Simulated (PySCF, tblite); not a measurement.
**C5H7Se radical: geometry, infrared bands and EPR parameters**

Aim: predict the infrared bands and EPR parameters of C5H7Se radical (`[H]/[C]=C(\C=[Se])CC`).

The runs use tblite 0.8.0 and PySCF 2.14.0, with density-fitted response routines of our own; the level of theory stands in each step. All values are computed, except where a source is named. Atoms are numbered from 0 throughout.

## Step 1: Starting geometry

13 atoms, charge 0, multiplicity 2; geometry from: force field or distance geometry start.

Bonds of the start (Å): C0–C1 1.33, C1–C2 1.45, C2–Se3 1.81, C1–C4 1.51, C4–C5 1.51, C0–H6 1.09, C2–H7 1.09, C4–H8 1.12, C4–H9 1.10, C5–H10 1.11, C5–H11 1.10, C5–H12 1.09.

## Step 2: Relaxing the molecule with GFN2-xTB

Job settings and geometry (Å):

```
{"job": {"kind": "relax", "xc": "GFN2-xTB", "basis": "xTB"}, "charge": 0, "multiplicity": 2}
C     -0.688200     1.873100     0.065800
C     -0.564800     0.553800     0.105900
C     -1.506800    -0.359000    -0.518400
Se    -2.923500     0.342700    -1.409300
C      0.631500     0.049100     0.870700
C      1.454800    -0.745800    -0.121100
H     -1.561000     2.240800    -0.479300
H     -1.320100    -1.432700    -0.427700
H      0.319300    -0.622500     1.715700
H      1.202800     0.888000     1.297800
H      2.543200    -0.557800     0.027200
H      1.164900    -0.414700    -1.131800
H      1.243600    -1.814500    -0.013500
```

Started as:

```bash
> OMP_NUM_THREADS=1 python probes_run.py task.json out
```

One launch serves the whole session: the jobs run in the order shown.

The program printed:

```text
step      E/eV     max force
  0    -470.06716    1.692
  1    -470.18620    0.966
  2    -470.27564    0.889
  3    -470.32446    0.706
  4    -470.35499    0.556
  5    -470.38222    0.455
  6    -470.41956    0.481
  7    -470.44757    0.488
  8    -470.47065    0.445
  9    -470.49428    0.403
 10    -470.51665    0.406
 11    -470.53638    0.347
 12    -470.54985    0.327
 13    -470.56016    0.235
 14    -470.56906    0.309
 15    -470.57501    0.247
 16    -470.57896    0.149
 17    -470.58229    0.166
 18    -470.58517    0.162
 19    -470.58737    0.111
 20    -470.58893    0.093
 21    -470.59013    0.119
 22    -470.59109    0.095
 23    -470.59180    0.061
 24    -470.59230    0.061
 25    -470.59274    0.066
 26    -470.59334    0.079
 27    -470.59433    0.095
 28    -470.59614    0.132
 29    -470.59912    0.174
 30    -470.60282    0.218
 31    -470.60701    0.219
 32    -470.61192    0.174
 33    -470.61653    0.230
 34    -470.62208    0.313
 35    -470.62684    0.407
 36    -470.63487    0.239
 37    -470.63969    0.187
 38    -470.64272    0.142
 39    -470.64678    0.156
 40    -470.64832    0.113
 41    -470.64964    0.129
 42    -470.65126    0.118
 43    -470.65341    0.091
 44    -470.65457    0.074
 45    -470.65596    0.070
 46    -470.65671    0.065
 47    -470.65716    0.109
 48    -470.65770    0.055
 49    -470.65828    0.052
 50    -470.65914    0.059
 51    -470.65958    0.052
 52    -470.66014    0.052
 53    -470.66066    0.050
 54    -470.66119    0.051
 55    -470.66164    0.051
 56    -470.66214    0.054
 57    -470.66286    0.062
 58    -470.66378    0.069
 59    -470.66457    0.066
 60    -470.66508    0.052
 61    -470.66546    0.050
 62    -470.66593    0.047
 63    -470.66647    0.050
 64    -470.66687    0.049
 65    -470.66708    0.038
 66    -470.66724    0.037
 67    -470.66748    0.049
 68    -470.66780    0.065
 69    -470.66814    0.072
 70    -470.66843    0.062
 71    -470.66872    0.049
 72    -470.66912    0.056
 73    -470.66968    0.050
 74    -470.67005    0.040
 75    -470.67026    0.039
 76    -470.67046    0.040
 77    -470.67074    0.051
 78    -470.67104    0.044
 79    -470.67122    0.028
 80    -470.67129    0.022
 81    -470.67133    0.016
 82    -470.67137    0.014
 83    -470.67139    0.008
```

Along the way: (not every step is listed)

```
step  energy from step 0 (eV)  largest force (eV/Å)
   0                   0.0000                1.6922
   1                  -0.1190                0.9655
   2                  -0.2085                0.8892
   3                  -0.2573                0.7060
   4                  -0.2878                0.5563
   5                  -0.3151                0.4553
   6                  -0.3524                0.4810
   7                  -0.3804                0.4879
   8                  -0.4035                0.4453
  15                  -0.5079                0.2470
  22                  -0.5239                0.0954
  29                  -0.5320                0.1742
  36                  -0.5677                0.2385
  43                  -0.5863                0.0913
  50                  -0.5920                0.0589
  57                  -0.5957                0.0624
  64                  -0.5997                0.0493
  71                  -0.6016                0.0491
  78                  -0.6039                0.0436
  79                  -0.6041                0.0277
  80                  -0.6041                0.0217
  81                  -0.6042                0.0163
  82                  -0.6042                0.0136
  83                  -0.6042                0.0082
```

Distances of close pairs at the start and the end, largest changes first:

```
  bond  before (Å)  after (Å)  change (Å)
C2–Se3       1.815      1.758      -0.056
 C4–H8       1.124      1.093      -0.031
C5–H10       1.114      1.087      -0.027
 C0–H6       1.093      1.067      -0.025
 C0–C1       1.326      1.309      -0.017
C5–H11       1.102      1.088      -0.015
 C4–C5       1.514      1.527      +0.012
 C4–H9       1.101      1.090      -0.011
```

The final coordinates are the input of the step that follows.

## Step 3: Harmonic vibrations with GFN2-xTB

Job settings and geometry (Å):

```
{"job": {"kind": "ir", "xc": "GFN2-xTB", "basis": "xTB"}, "charge": 0, "multiplicity": 2}
C     -0.767039     1.905157    -0.044924
C     -0.593610     0.615472     0.098297
C     -1.578873    -0.376604    -0.314463
Se    -2.895914    -0.234078    -1.470883
C      0.620994     0.033893     0.790968
C      1.507236    -0.698385    -0.213433
H     -1.492693     2.536295    -0.507882
H     -1.471666    -1.326039     0.205132
H      0.297502    -0.658517     1.571725
H      1.183803     0.841027     1.259515
H      2.373004    -1.123686     0.288321
H      1.853896    -0.010522    -0.981397
H      0.958972    -1.503529    -0.698702
```

The program printed:

```text
mode    cm-1     km/mol
  1      21.9      1.86
  2      94.5      1.51
  3     177.4      3.19
  4     193.6      1.43
  5     218.1      2.82
  6     344.4      0.47
  7     387.7      1.16
  8     450.8     21.30
  9     615.3     41.22
 10     684.4     80.84
 11     731.1     27.34
 12     780.6     86.93
 13     832.6      2.60
 14     921.4     79.23
 15    1035.6     15.97
 16    1073.4      0.49
 17    1086.1      3.52
 18    1155.2      3.72
 19    1231.1     35.05
 20    1237.7      1.04
 21    1307.0      1.52
 22    1411.6      2.41
 23    1477.4      1.45
 24    1495.0      4.27
 25    1502.0      2.00
 26    1628.0      2.26
 27    2956.9      3.96
 28    2966.9     32.71
 29    3007.0     12.37
 30    3030.9     40.13
 31    3038.6     41.19
 32    3042.0     21.33
 33    3168.7     10.04
```

Which atoms move in the most intense modes:

```
cm⁻¹  km/mol                                atoms
 615    41.2                     H6 68 %, C1 13 %
 684    80.8            H6 45 %, C0 14 %, C2 11 %
 781    86.9            C2 43 %, H6 16 %, C0 15 %
 921    79.2  C2 25 %, H10 19 %, C1 14 %, C4 10 %
1231    35.0                     H7 74 %, C2 18 %
2967    32.7                              H8 87 %
3031    40.1                             H12 82 %
3039    41.2                   H10 62 %, H11 29 %
```

## Step 4: EPR parameters: B3LYP/def2-TZVP-core+pcH-1

The job, as its differences from that of step 3:

```diff
@@ -1,2 +1,2 @@
-{"job": {"kind": "ir", "xc": "GFN2-xTB", "basis": "xTB"}, "charge": 0, "multiplicity": 2}
+{"job": {"kind": "epr", "basis": "pcH-1"}, "charge": 0, "multiplicity": 2}
 C     -0.767039     1.905157    -0.044924
```

Method: UKS B3LYP, def2-TZVP-core on Se, pcH-1 on C H, non-relativistic, mean-field spin-orbit, GIAO.

The program printed:

```text
UKS, coarse grid
  cycle   1  E = -2596.17531156  |g| = 1.45e+00
  cycle   2  E = -2596.18527013  |g| = 5.37e-01
  cycle   3  E = -2596.20987981  |g| = 2.90e-01
  cycle   4  E = -2596.23606209  |g| = 9.95e-02
  cycle   5  E = -2596.24014246  |g| = 3.28e-02
  cycle   6  E = -2596.24075146  |g| = 1.12e-02
  cycle   7  E = -2596.24084229  |g| = 5.13e-03
  cycle   8  E = -2596.24087571  |g| = 2.33e-03
  cycle   9  E = -2596.24090376  |g| = 1.58e-03
  cycle  10  E = -2596.24092146  |g| = 1.12e-03
  cycle  11  E = -2596.24092301  |g| = 6.19e-04
UKS, final grid
  cycle   1  E = -2596.24091906  |g| = 4.99e-04
  cycle   2  E = -2596.24091982  |g| = 6.87e-04
  cycle   3  E = -2596.24092026  |g| = 2.95e-04
  cycle   4  E = -2596.24092097  |g| = 3.49e-04
  cycle   5  E = -2596.24092139  |g| = 1.40e-04
  cycle   6  E = -2596.24092145  |g| = 6.36e-05
  cycle   7  E = -2596.24092146  |g| = 2.22e-05
E = -2596.24092146 Eh   <S^2> = 0.7749 (exact 0.7500)
g shifts (ppm)      1          2          3
  rmc          -144       -144       -144
  gc             12         18          5
  oz_so      -44539      -4389       4519
  total      -44660      -4515       4393
hyperfine (MHz)  atom isotope    a_iso     a_fc   dipolar eigenvalues
    0   13C     347.10     347.06    -87.11    -53.06    140.17
    1   13C       0.19      -0.04    -20.79      3.43     17.37
    2   13C      86.16      86.67    -10.04      3.22      6.82
    3  77Se      -4.97       5.92    -77.00     36.27     40.73
    4   13C      45.01      45.01     -5.20     -4.39      9.59
    5   13C      -6.95      -6.95     -0.49     -0.24      0.73
    6    1H      53.44      53.42    -32.34    -10.94     43.28
    7    1H      11.05      11.14     -3.56     -2.97      6.53
    8    1H      -2.60      -2.59     -2.97     -1.93      4.90
    9    1H      -2.92      -2.90     -6.81     -2.66      9.46
   10    1H       1.27       1.27     -0.97     -0.91      1.88
   11    1H       1.15       1.15     -1.97     -1.91      3.87
   12    1H       0.38       0.39     -1.35     -0.94      2.29
```

Run time: 2.7 min. Hardware: 1 thread of Arm Neoverse V2, shared host; peak memory 1.1 GiB.

Principal g values 1.95766, 1.99780, 2.00671; g(iso) = 1.98739, against 2.00232 for a free electron.

Mean a(iso) over the nuclei that a row names, and the largest dipolar term of the row (other rows stand at the frozen geometry):

```
       nuclei  isotope  a(iso) (MHz)  a(iso) (G, at g = 2.0023)  largest dipolar term (MHz)
           C0      13C         347.1                      123.9                       140.2
           C2      13C          86.2                       30.7                       -10.0
           H6       1H          53.4                       19.1                        43.3
           C4      13C          45.0                       16.1                         9.6
           H7       1H          11.0                        3.9                         6.5
           C5      13C          -7.0                       -2.5                         0.7
          Se3     77Se          -5.0                       -1.8                       -77.0
       H8, H9       1H          -2.8                       -1.0                         9.5
H10, H11, H12       1H           0.9                        0.3                         3.9
           C1      13C           0.2                        0.1                       -20.8
```

Mulliken spin populations:

C0 1.10; C1 -0.18; C2 0.12; Se3 -0.10; C4 0.04; C5 0.00; H6 0.01; H7 0.00; H8 0.00; H9 0.00; H10 0.00; H11 0.00; H12 0.00

In first order the couplings over 0.8 MHz of 1H give 48 distinct lines over 26.0 G, if the averaged nuclei exchange fast; the same motion can average rows kept apart here too.

Orbitals, density, ELF and potential are computed afterwards from the orbital file.

ELF in a plane through or near 5 of the atoms.

Values, 10 rows by 14 columns:
```
0.00 0.00 0.00 0.00 0.00 0.00 0.00 0.00 0.00 0.00 0.00 0.00 0.00 0.00
0.00 0.00 0.00 0.00 0.00 0.00 0.00 0.11 0.38 0.12 0.01 0.00 0.00 0.00
0.00 0.00 0.00 0.00 0.00 0.01 0.01 0.57 0.88 0.68 0.86 0.32 0.00 0.00
0.00 0.00 0.00 0.01 0.02 0.04 0.06 0.32 0.68 0.78 1.00 0.61 0.00 0.00
0.00 0.00 0.19 0.72 0.44 0.48 0.24 0.55 0.86 0.35 0.07 0.03 0.06 0.00
0.00 0.00 0.74 0.99 0.95 0.33 0.39 0.34 0.73 0.23 0.62 0.86 0.64 0.07
0.00 0.00 0.16 0.64 0.49 0.99 0.80 0.10 0.58 0.83 0.51 0.28 0.67 0.10
0.00 0.00 0.00 0.02 0.34 0.99 0.56 0.06 0.29 0.58 0.36 0.40 0.54 0.05
0.00 0.00 0.00 0.00 0.00 0.02 0.00 0.00 0.03 0.59 0.91 0.88 0.35 0.01
0.00 0.00 0.00 0.00 0.00 0.00 0.00 0.00 0.00 0.13 0.42 0.29 0.02 0.00
```
The map spans 10.9 Å across and 8.6 Å up, centred on the molecule. Atoms in the plane (x, y in Å): Se3 (2.8, -1.5), C5 (-1.6, -0.2), H6 (2.4, 1.7), H10 (-2.6, -0.2), H12 (-1.3, -1.2).

On the surface of density 0.002 e/bohr³ the electrostatic potential runs from -0.94 V near Se3 to 1.12 V near H6.

The spin density lies nearest to C0 66 %; H6 8 %; C1 7 % (beta excess); Se3 7 % (beta excess).

## Step 5: What came out

```
                                                                  quantity                 value
                                 strongest single infrared mode (GFN2-xTB)   781 cm⁻¹, 87 km/mol
                                              zero-point energy (GFN2-xTB)         61.9 kcal/mol
                                                            g(iso) (B3LYP)               1.98739
                                                                      ⟨S²⟩    0.775 (exact 0.75)
                                        largest a(iso) (averaged by class)  13C on C0, 347.1 MHz
potential on the surface of density 0.002 e/bohr³, 1st and 99th percentile    -0.94 V and 1.12 V
```

**Reading.** Relaxing lowered the energy by 0.604 eV in 83 steps; the close pair that moved most is C2–Se3, from 1.815 to 1.758 Å. No mode is imaginary among the 33: a minimum at this level. The strongest single mode, at 781 cm⁻¹, has its largest shares on C2, H6 and C0 (the list is cut at 3 atoms). GFN2-xTB is a fitted tight-binding method: band positions and strengths are rough. Its intensities can rank the bands wrongly. C0 carries the largest spin population, 1.10 e. The isotropic g lies 14.9 ppt below the free-electron value. The hyperfine terms hold no scalar relativity, which the heavier nuclei need. The conformer search found further structures of the same energy, which may be mirror or relabelled copies of this one.
